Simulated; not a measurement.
# ZrOs2: one candidate structure, part 2 of 2

Where does ZrOs2 go from the start given, MoSi2 (C11b) type (I4/mmm, No. 139)?

DFT PBE, scalar-relativistic, plane waves, PAW. The steps go on from the part before.

**4. Full relaxation**

The input, input.yaml:

```yaml
crystal:
  lattice:
    - [-1.6230451309, 1.6230451309, 4.7668612186]
    - [1.6230451309, -1.6230451309, 4.7668612186]
    - [1.6230451309, 1.6230451309, -4.7668612186]
  atoms:
    - { symbol: Zr, position: [0.0, 0.0, 0.0] }
    - { symbol: Os, position: [0.6624435401, 0.6624435401, 0.0] }
    - { symbol: Os, position: [0.3375564599, 0.3375564599, 0.0] }
basis:
  ecutwfc: 420
kpoints:
  mp_grid: { grid: [20, 20, 20] }
hamiltonian:
  xc: pbe
scf:
  occupations: { method: gaussian, width: 0.1 }
output:
  forces: true
  stress: true
  eigenvalues: true
relax:
  adjacent_minimum: "off"
  f_tol: 0.01
  max_steps: 80
  cell: { stress_tol: 0.05 }
```

The run is started by

```console
dft run input.yaml --threads 1 --pin off --max-ram 2560MiB --backend cpu --events-out ev --progress --plain --runs-dir out
```

The log of the run:

```text
Warning: RAYON_NUM_THREADS=1 ignored (pool sized by the plan → 1); use --threads N
basis.fft_grid_basis auto: the FFT boxes are laid along the combinations [[1, 0, 1], [0, 1, 1], [0, 0, 1]] of the cell's own vectors, 3.246, 3.246 and 5.291 Å long. The dense box has 24×24×36 points. Along the cell's own vectors, as sized, it would have 36×36×36, 2.25 times as many. Of the 16 symmetry operations that the crystal satisfies within crystal.symmetry.tolerance (time reversal apart; of a slab, those that keep its plane) the dense box along the cell's own vectors carries 16, and the one as laid loses 12 of those. basis.fft_grid_basis: typed keeps the cell's own vectors: state it where this run's energies or levels are differenced outside the engine with another run's, or held beside a run that keeps those vectors.
Engine: dft, aarch64-unknown-linux-gnu
Pseudopotentials: kind: paw
Pseudopotential: Zr, paw, valence charge 12, recommended cutoff 420 eV (normal), Zr.paw
Pseudopotential: Os, paw, valence charge 16, recommended cutoff 420 eV (normal), Os.paw
Functional definition: PBE
  parameter kappa = 0.804
  parameter beta = 0.06672455060314922
  exchange = pbe_x(kappa = kappa, mu = beta*pi^2/3)
  correlation = pbe_c(beta = beta)
Crystal: 3 atoms, lattice volume = 50.229 Å³
Basis set: ecut = 420 eV, 979 PW (Γ), FFT grids on a1+a3, a2+a3, a3, exchange–correlation on 48×48×72 points (8 copies of the dense FFT grid, shifted against one another)
Bands: 27, of which v1, the nominal top of the filled ones, is band 22 counted from 1 (21 counted from 0)
Symmetry: 16 space group operations
Space group: I4/mmm (ITA 139), of the structure as read, at distance tolerance 3.7e-5 Å
k-points: 641 of 8000
Non-local potential: Zr, projectors of the file, l = 0: 3, l = 1: 2, l = 2: 2, l = 3: 2
Non-local potential: Os, projectors of the file, l = 0: 3, l = 1: 2, l = 2: 2, l = 3: 1
PAW form: soft (Blöchl's): semilocal exchange-correlation on the pseudo side does not see the compensation charge
PAW one-centre angular grid: Zr, 590 points (default); XC on 64 Gauss nodes
PAW one-centre angular grid: Os, 590 points (default); XC on 64 Gauss nodes
Initial density: superposition of atomic densities (neutral atoms: chi_scale 0, normalization atom), corrected by the library's trained network
Initial wavefunctions: pseudopotential atomic-orbital guess
Functional: x = pbe(κ = 0.804, μ = 0.2195149727645171), c = pbe(β = 0.06672455060314922)
SCF iter   1: F=—  HF=-26952.401840 eV  |F-HF|=—  |Δ(HF+E_count)|=         —  Δρ=9.22e-3  dr2=1.40e-2  ethr=1.77e-3  ⟨swp⟩=4.4  Hψ=59263  notcnv=0
preconditioner: auto → Kerker (q_TF=auto, 2.669 Å⁻¹)  [metal: Δε(μ)=0.002 eV  Ē_g=4.892 eV  σ=0.100 eV  W_gap=0.01  n_scr=12 (ndim 8)  ℏωp=23.4 eV  f_vac=0.000  D(μ)=3.03/eV (n_scr^D=32)]
SCF iter   2: F=—  HF=-26952.402390 eV  |F-HF|=—  |Δ(HF+E_count)|=   5.50e-4  Δρ=5.17e-3  dr2=4.75e-3  ethr=3.19e-5  ⟨swp⟩=1.4  Hψ=23494  notcnv=0
SCF iter   3: F=—  HF=-26952.402300 eV  |F-HF|=—  |Δ(HF+E_count)|=   9.00e-5  Δρ=4.57e-4  dr2=8.07e-5  ethr=1.08e-5  ⟨swp⟩=2.3  Hψ=26245  notcnv=0
SCF iter   4: F=—  HF=-26952.402300 eV  |F-HF|=—  |Δ(HF+E_count)|=   4.53e-7  Δρ=8.62e-5  dr2=3.29e-6  ethr=1.83e-7  ⟨swp⟩=2.1  Hψ=22442  notcnv=0
SCF iter   5: F=—  HF=-26952.402299 eV  |F-HF|=—  |Δ(HF+E_count)|=   3.50e-7  Δρ=2.25e-5  dr2=1.71e-7  ethr=7.47e-9  ⟨swp⟩=2.1  Hψ=25212  notcnv=0
SCF iter   6: F=-26952.402299 eV  HF=-26952.402299 eV  |F-HF|=1.38e-9  |Δ(HF+E_count)|=   1.58e-8  Δρ=4.27e-6  dr2=7.37e-9  ethr=2.27e-10  ⟨swp⟩=4.1  Hψ=56868  notcnv=0
SCF 1 converged in 6 iterations: F = -26952.402299 eV  dr2 = 7.37e-9
relax step   1: F+E_penalty+E_count = -26952.40229926 eV  Δ(F+E_penalty+E_count) = +0.000e0 eV  max|allowed force component| = 6.455e-2 eV/Å  Δτ_max = 0.0000 Å  P = -0.098 GPa  Ω = 50.229 Å³  (6 SCF iters, dr2 threshold 1.00e-7 eV, accepted)
Crystal: 3 atoms, lattice volume = 50.086 Å³
Initial density: handed on by an earlier stage of this run
Initial wavefunctions: those handed on with the density
iter 1 solved again at ethr=3.60e-6 eV; its pass at ethr=3.10e-3 eV (dr2=1.58e-3 eV) is discarded
SCF iter   1: F=—  HF=-26952.401127 eV  |F-HF|=—  |Δ(HF+E_count)|=         —  Δρ=2.53e-3  dr2=1.80e-3  ethr=3.60e-6  ⟨swp⟩=1.9  Hψ=88922  notcnv=0
preconditioner: auto → Kerker (q_TF=auto, 2.670 Å⁻¹)  [metal: Δε(μ)=0.001 eV  Ē_g=10.266 eV  σ=0.100 eV  W_gap=0.00  n_scr=12 (ndim 8)  ℏωp=26.8 eV  f_vac=0.000  D(μ)=3.14/eV (n_scr^D=32)]
SCF iter   2: F=—  HF=-26952.400946 eV  |F-HF|=—  |Δ(HF+E_count)|=   1.82e-4  Δρ=1.36e-3  dr2=6.50e-4  ethr=3.60e-6  ⟨swp⟩=1.0  Hψ=17307  notcnv=0
SCF iter   3: F=—  HF=-26952.400862 eV  |F-HF|=—  |Δ(HF+E_count)|=   8.40e-5  Δρ=1.32e-4  dr2=1.24e-5  ethr=1.48e-6  ⟨swp⟩=2.1  Hψ=22390  notcnv=0
SCF iter   4: F=—  HF=-26952.400853 eV  |F-HF|=—  |Δ(HF+E_count)|=   9.03e-6  Δρ=2.38e-5  dr2=2.53e-7  ethr=2.81e-8  ⟨swp⟩=2.0  Hψ=23201  notcnv=0
iter 5 did not close the SCF: its close was put off for the readings that it lacked (scf_convergence_deferred on its scf_iter line)
SCF iter   5: F=-26952.400853 eV  HF=-26952.400853 eV  |F-HF|=4.98e-10  |Δ(HF+E_count)|=   3.39e-8  Δρ=4.56e-6  dr2=7.39e-9  ethr=5.75e-10  ⟨swp⟩=2.0  Hψ=23327  notcnv=0
SCF iter   6: F=-26952.400853 eV  HF=-26952.400853 eV  |F-HF|=7.28e-11  |Δ(HF+E_count)|=  5.86e-10  Δρ=9.29e-7  dr2=3.52e-10  ethr=1.68e-11  ⟨swp⟩=1.5  Hψ=48693  notcnv=0
the search or the solves at the SCF's close seem to have found levels that the self-consistency loop had missed (the run counts 1). By its estimate they hold under 1e-12 electrons; where the run keeps them, the occupations were computed again with them
SCF 2 converged in 6 iterations: F = -26952.400853 eV  dr2 = 3.52e-10
relax step   2: F+E_penalty+E_count = -26952.40085251 eV  Δ(F+E_penalty+E_count) = +1.447e-3 eV  max|allowed force component| = 1.613e-1 eV/Å  Δτ_max = 0.0111 Å  P = +0.517 GPa  Ω = 50.086 Å³  energy of the carried Pulay correction = +5.447e-5 eV  (6 SCF iters, dr2 threshold 3.00e-7 eV, rejected (line search))
Crystal: 3 atoms, lattice volume = 50.214 Å³
iter 1 solved again at ethr=1.41e-6 eV; its pass at ethr=3.10e-3 eV (dr2=6.22e-4 eV) is discarded
SCF iter   1: F=—  HF=-26952.403098 eV  |F-HF|=—  |Δ(HF+E_count)|=         —  Δρ=1.61e-3  dr2=5.90e-4  ethr=1.41e-6  ⟨swp⟩=2.0  Hψ=86562  notcnv=0
preconditioner: auto → Kerker (q_TF=auto, 2.669 Å⁻¹)  [metal: Δε(μ)=0.002 eV  Ē_g=4.884 eV  σ=0.100 eV  W_gap=0.01  n_scr=12 (ndim 8)  ℏωp=23.4 eV  f_vac=0.000  D(μ)=3.08/eV (n_scr^D=32)]
SCF iter   2: F=—  HF=-26952.403038 eV  |F-HF|=—  |Δ(HF+E_count)|=   5.97e-5  Δρ=8.70e-4  dr2=2.16e-4  ethr=1.34e-6  ⟨swp⟩=1.0  Hψ=17307  notcnv=0
SCF iter   3: F=—  HF=-26952.403012 eV  |F-HF|=—  |Δ(HF+E_count)|=   2.64e-5  Δρ=8.10e-5  dr2=5.06e-6  ethr=4.91e-7  ⟨swp⟩=2.2  Hψ=22449  notcnv=0
SCF iter   4: F=—  HF=-26952.403007 eV  |F-HF|=—  |Δ(HF+E_count)|=   5.02e-6  Δρ=1.54e-5  dr2=1.11e-7  ethr=1.15e-8  ⟨swp⟩=2.0  Hψ=23259  notcnv=0
SCF iter   5: F=—  HF=-26952.403004 eV  |F-HF|=—  |Δ(HF+E_count)|=   2.93e-6  Δρ=2.86e-6  dr2=3.13e-9  ethr=2.51e-10  ⟨swp⟩=2.0  Hψ=23109  notcnv=0
SCF iter   6: F=—  HF=-26952.403004 eV  |F-HF|=—  |Δ(HF+E_count)|=  1.46e-10  Δρ=5.46e-7  dr2=1.09e-10  ethr=7.12e-12  ⟨swp⟩=2.4  Hψ=26701  notcnv=0
SCF iter   7: F=-26952.403004 eV  HF=-26952.403004 eV  |F-HF|=3.64e-12  |Δ(HF+E_count)|=  7.28e-12  Δρ=8.20e-8  dr2=3.45e-12  ethr=1.00e-12  ⟨swp⟩=5.0  Hψ=75502  notcnv=0
SCF 3 converged in 7 iterations: F = -26952.403004 eV  dr2 = 3.45e-12
relax step   3: F+E_penalty+E_count = -26952.40300391 eV  Δ(F+E_penalty+E_count) = -7.047e-4 eV  max|allowed force component| = 2.907e-3 eV/Å  Δτ_max = 0.0033 Å  P = -0.056 GPa  Ω = 50.214 Å³  energy of the carried Pulay correction = +5.858e-6 eV  (7 SCF iters, accepted)
Crystal: 3 atoms, lattice volume = 50.199 Å³
iter 1 solved again at ethr=1.62e-8 eV; its pass at ethr=3.10e-3 eV (dr2=7.14e-6 eV) is discarded
SCF iter   1: F=—  HF=-26952.403019 eV  |F-HF|=—  |Δ(HF+E_count)|=         —  Δρ=7.24e-5  dr2=7.33e-6  ethr=1.62e-8  ⟨swp⟩=2.3  Hψ=74153  notcnv=0
preconditioner: auto → Kerker (q_TF=auto, 2.669 Å⁻¹)  [metal: Δε(μ)=0.000 eV  Ē_g=10.260 eV  σ=0.100 eV  W_gap=0.00  n_scr=12 (ndim 8)  ℏωp=26.7 eV  f_vac=0.000  D(μ)=3.08/eV (n_scr^D=32)]
SCF iter   2: F=—  HF=-26952.403012 eV  |F-HF|=—  |Δ(HF+E_count)|=   6.26e-6  Δρ=3.76e-5  dr2=2.22e-6  ethr=1.62e-8  ⟨swp⟩=1.0  Hψ=17311  notcnv=0
SCF iter   3: F=—  HF=-26952.403012 eV  |F-HF|=—  |Δ(HF+E_count)|=   3.35e-7  Δρ=5.06e-6  dr2=3.41e-8  ethr=5.05e-9  ⟨swp⟩=2.0  Hψ=21019  notcnv=0
iter 4 did not close the SCF: its close was put off for the readings that it lacked (scf_convergence_deferred on its scf_iter line)
SCF iter   4: F=-26952.403012 eV  HF=-26952.403012 eV  |F-HF|=2.18e-10  |Δ(HF+E_count)|=   7.43e-9  Δρ=1.17e-6  dr2=5.23e-10  ethr=7.75e-11  ⟨swp⟩=2.0  Hψ=23493  notcnv=0
iter 5 did not close the SCF: its close was put off for the readings that it lacked (scf_convergence_deferred on its scf_iter line)
SCF iter   5: F=-26952.403012 eV  HF=-26952.403012 eV  |F-HF|=7.28e-12  |Δ(HF+E_count)|=  6.18e-11  Δρ=1.97e-7  dr2=2.42e-11  ethr=1.19e-12  ⟨swp⟩=2.2  Hψ=24423  notcnv=0
SCF iter   6: F=-26952.403012 eV  HF=-26952.403012 eV  |F-HF|=3.64e-12  |Δ(HF+E_count)|=  2.18e-11  Δρ=4.14e-8  dr2=8.16e-13  ethr=1.00e-12  ⟨swp⟩=1.2  Hψ=37648  notcnv=0
SCF 4 converged in 6 iterations: F = -26952.403012 eV  dr2 = 8.16e-13
relax step   4: F+E_penalty+E_count = -26952.40301209 eV  Δ(F+E_penalty+E_count) = -8.178e-6 eV  max|allowed force component| = 9.010e-5 eV/Å  Δτ_max = 0.0001 Å  P = +0.013 GPa  Ω = 50.199 Å³  energy of the carried Pulay correction = +1.134e-5 eV  (6 SCF iters, dr2 threshold 1.01e-8 eV, accepted)
Initial wavefunctions: pseudopotential atomic-orbital guess (no wavefunctions were taken with the density)
iter 1 solved again at ethr=1.46e-8 eV; its pass at ethr=3.10e-3 eV (dr2=6.44e-6 eV) is discarded
SCF iter   1: F=—  HF=-26952.403002 eV  |F-HF|=—  |Δ(HF+E_count)|=         —  Δρ=8.98e-5  dr2=8.76e-8  ethr=1.46e-8  ⟨swp⟩=3.1  Hψ=111299  notcnv=0
preconditioner: auto → Kerker (q_TF=auto, 2.669 Å⁻¹)  [metal: Δε(μ)=0.001 eV  Ē_g=10.260 eV  σ=0.100 eV  W_gap=0.00  n_scr=12 (ndim 8)  ℏωp=26.7 eV  f_vac=0.000  D(μ)=3.08/eV (n_scr^D=32)]
SCF iter   2: F=—  HF=-26952.403000 eV  |F-HF|=—  |Δ(HF+E_count)|=   1.72e-6  Δρ=4.56e-5  dr2=2.26e-8  ethr=1.99e-10  ⟨swp⟩=1.6  Hψ=18803  notcnv=0
iter 3 did not close the SCF: its close was put off for the readings that it lacked (scf_convergence_deferred on its scf_iter line)
SCF iter   3: F=-26952.403002 eV  HF=-26952.403002 eV  |F-HF|=7.28e-12  |Δ(HF+E_count)|=   2.17e-6  Δρ=2.99e-7  dr2=1.63e-11  ethr=5.13e-11  ⟨swp⟩=1.0  Hψ=17307  notcnv=0
iter 4 did not close the SCF: its close was put off for the readings that it lacked (scf_convergence_deferred on its scf_iter line)
SCF iter   4: F=-26952.403002 eV  HF=-26952.403002 eV  |F-HF|=1.46e-11  |Δ(HF+E_count)|=  4.37e-11  Δρ=6.51e-8  dr2=1.38e-12  ethr=1.00e-12  ⟨swp⟩=1.2  Hψ=17462  notcnv=0
iter 5 did not close the SCF: its close was put off for the readings that it lacked (scf_convergence_deferred on its scf_iter line)
SCF iter   5: F=-26952.403002 eV  HF=-26952.403002 eV  |F-HF|=1.46e-11  |Δ(HF+E_count)|=  7.28e-12  Δρ=1.04e-8  dr2=2.90e-14  ethr=1.00e-12  ⟨swp⟩=1.0  Hψ=17307  notcnv=0
iter 6 did not close the SCF: its close was put off for the readings that it lacked (scf_convergence_deferred on its scf_iter line)
SCF iter   6: F=-26952.403002 eV  HF=-26952.403002 eV  |F-HF|=1.46e-11  |Δ(HF+E_count)|=    0.00e0  Δρ=2.09e-9  dr2=1.02e-15  ethr=1.00e-12  ⟨swp⟩=1.0  Hψ=17307  notcnv=0
SCF iter   7: F=-26952.403002 eV  HF=-26952.403002 eV  |F-HF|=1.09e-11  |Δ(HF+E_count)|=  3.64e-12  Δρ=2.55e-10  dr2=3.08e-17  ethr=1.00e-12  ⟨swp⟩=2.7  Hψ=50816  notcnv=0
SCF 5 converged in 7 iterations: F = -26952.403002 eV  dr2 = 3.08e-17
relax step   5: F+E_penalty+E_count = -26952.40300195 eV  Δ(F+E_penalty+E_count) = +1.014e-5 eV  max|allowed force component| = 9.553e-5 eV/Å  Δτ_max = 0.0000 Å  P = +0.013 GPa  Ω = 50.199 Å³  stress off target by 1.29e-2 GPa  SCF on the basis re-selected at this cell (its energy is not comparable with the rows above)  (7 SCF iters)
basis re-selected at this cell: Δ(F+E_penalty+E_count) = +1.014e-5 eV, ΔP = +0.000 GPa vs the last step (what re-selecting the basis moved, of the pressure what is left beyond the Pulay correction that the steps carried, after the strain that the cell walked since its last selection, with what the two solves' SCF thresholds leave and, on support functions, any second-order correction that the steps lacked; it is no measure of the basis error at this ecutwfc). This SCF's stress stands 1.29e-2 GPa from its target on what of the cell is left free (relax.cell.stress_tol is 5.00e-2 GPa) and its largest allowed force component is 9.55e-5 eV/Å (relax.f_tol is 1.00e-2 eV/Å): within both
SCF converged after 7 iterations
Free energy (F): -26952.403002 eV
Harris-Foulkes:  -26952.403002 eV  (|F-HF|=1.09e-11)
Internal energy: -26952.387600 eV  (E = F + TS)
E sigma→0 (E₀):  -26952.395301 eV
Entropy (-TS):   -0.015401 eV (-5.134 meV/atom)
Fermi energy:    20.795907 eV
--- Per-component energies (eV) ---
  E_band       = -295.534926
  E_kinetic    = 1461.061621
  E_local      = -2471.011544  (includes V_loc(G=0)·N_el)
  E_nonlocal   = 74.530236
  E_hartree    = 949.113785
  E_xc         = -695.420374
  E_vxc        = -759.360471  (∫ρ·V_xc dr)
  E_paw        = -20977.223525  (= ΣΔE_a)
  E_vpaw       = -498.982241  (= ΣTr[D̂ρ^β])
  E_aug_tail   = -0.000097  (compensation charges beyond the density's cutoff)
  E_ewald      = -5293.437703
  E_smearing   = -0.015401  (= −TS)
  E_closure    = -0.000000  (closes the sum)
  Σ components = -26952.403002   (vs F -26952.403002, Δ=0.00e0)
--- Forces (eV/Å), atoms counted from 1 ---
  atom   1  Zr    -0.00000000     0.00000000     0.00000000
  atom   2  Os    -0.00000000     0.00000000    -0.00009553
  atom   3  Os     0.00000000    -0.00000000     0.00009553
  max |Σ_I F_I| component: 1.04e-17 eV/Å
--- Stress (GPa, compression-positive) ---
        0.012857       0.000000       0.000000
        0.000000       0.012857       0.000000
        0.000000      -0.000000       0.012125
  P = ⅓ Tr σ = 0.0126 GPa (0.126 kbar)
--- Band table (eV; the first three rows and the last of 641) ---
  k-point 0: bands = ["-65.3818", "-65.3441", "-27.5436", "-24.9299", "-24.8352", "-24.8352", "-24.6888", "-24.6590", "-24.6590", "-5.7347", "-5.4249", "-5.4249", "12.1274", "16.0920", "16.4278", "16.8040", "16.8834", "18.5783", "18.6439", "18.6439", "20.0311", "20.0311", "21.1098", "21.6300", "22.7851", "22.7851", "22.8456"]
  k-point 1: bands = ["-65.3812", "-65.3444", "-27.5416", "-24.9329", "-24.8378", "-24.8375", "-24.6850", "-24.6604", "-24.6600", "-5.7310", "-5.4380", "-5.4361", "12.2342", "16.1272", "16.4714", "16.8465", "16.9122", "18.5637", "18.6103", "18.6634", "19.7957", "20.0728", "20.7421", "21.6585", "22.7429", "22.7957", "22.8670"]
  k-point 2: bands = ["-65.3797", "-65.3454", "-27.5356", "-24.9401", "-24.8455", "-24.8427", "-24.6755", "-24.6661", "-24.6630", "-5.7207", "-5.4749", "-5.4684", "12.5434", "16.2325", "16.5963", "16.9708", "16.9796", "18.5134", "18.5141", "18.6094", "19.2948", "20.1907", "20.2030", "21.6624", "22.7350", "22.8245", "22.9392"]
  k-point 640: bands = ["-65.3792", "-65.3468", "-27.5503", "-24.8805", "-24.8433", "-24.8433", "-24.7285", "-24.6508", "-24.6508", "-5.7601", "-5.4226", "-5.4226", "13.8255", "15.1035", "15.2053", "15.3006", "18.2480", "18.2480", "18.6930", "19.0661", "19.7099", "19.7099", "20.1949", "21.4431", "21.4966", "24.9679", "25.2603"]
--- Relaxed structure (4 steps of the walk, 3 accepted, 1 SCFs on fresh bases) ---
  F+E_penalty+E_count = -26952.40300195 eV   max|allowed force component| = 9.553e-5 eV/Å   (the final SCF, on the basis selected at the relaxed cell)
  cell:  # Å, volume = 50.1992 Å³
    - [-1.625816935642, 1.625816935642, 4.747811914677161]
    - [1.625816935642, -1.625816935642, 4.747811914677161]
    - [1.625816935642, 1.625816935642, -4.747811914677161]
  atoms:
    - { symbol: Zr, position: [1.5163047866871864e-20, 1.5163047866871867e-20, -1.2746842451016813e-36] }
    - { symbol: Os, position: [0.6627718323828483, 0.6627718323828483, 1.9622186135788644e-37] }
    - { symbol: Os, position: [0.3372281676171515, 0.3372281676171515, 2.4235771476930866e-36] }
```

It took 3.8 min on 1 thread of Arm Neoverse V1, shared host; peak memory 0.9 GiB.

Relaxation path:

| step | E - E(step 1) (eV/cell) | largest force component (eV/Å) | pressure (GPa) | volume (Å³) |
| --- | --- | --- | --- | --- |
| 1 | 0.0000 | 0.0645 | -0.10 | 50.23 |
| 2 | 0.0014 | 0.1613 | 0.52 | 50.09 |
| 3 | -0.0007 | 0.0029 | -0.06 | 50.21 |
| 4 | -0.0007 | 0.0001 | 0.01 | 50.20 |
| 5 | -0.0007 | 0.0001 | 0.01 | 50.20 |

Step 1 is the start. Step 5 repeats the geometry before it on a plane-wave basis chosen anew for that cell, so its energy need not be comparable with the rows above. Step 2 was tried and not accepted.

Lengths and angles in the start's conventional setting:

|  | before | after | change |
| --- | --- | --- | --- |
| a (Å) | 3.246 | 3.252 | +0.2 % |
| b (Å) | 3.246 | 3.252 | +0.2 % |
| c (Å) | 9.534 | 9.496 | -0.4 % |
| volume (Å³/atom) | 16.74 | 16.73 | -0.1 % |
| shortest distance (Å) | 2.769 | 2.770 | +0.1 % |
| space group (0.01 Å) | I4/mmm | I4/mmm | same |

The run keeps the 16 symmetry operations of the start, so it could not have lowered the symmetry.

**5. Results**

This closing draws on all 2 parts. Changes of volume or cell count from the first structure of part 1.

Formation energies count from the elements, computed with the same settings in runs not shown here.

| quantity | value |
| --- | --- |
| cell (conventional) | a = 3.252 Å, b = 3.252 Å, c = 9.496 Å, α = 90.00°, β = 90.00°, γ = 90.00° |
| space group | I4/mmm (No. 139) |
| volume | 16.73 Å³/atom |
| gap on the mesh | none (metal) |
| formation energy from the elements | +0.178 eV/atom |

What this shows: The space group stayed I4/mmm, and from the first guess the volume went from 16.29 to 16.73 Å³/atom. The formation energy of +0.18 eV/atom is positive, so the elements lie lower than this structure; another structure of the compound can lie lower. Spin-orbit coupling is left out for Os.
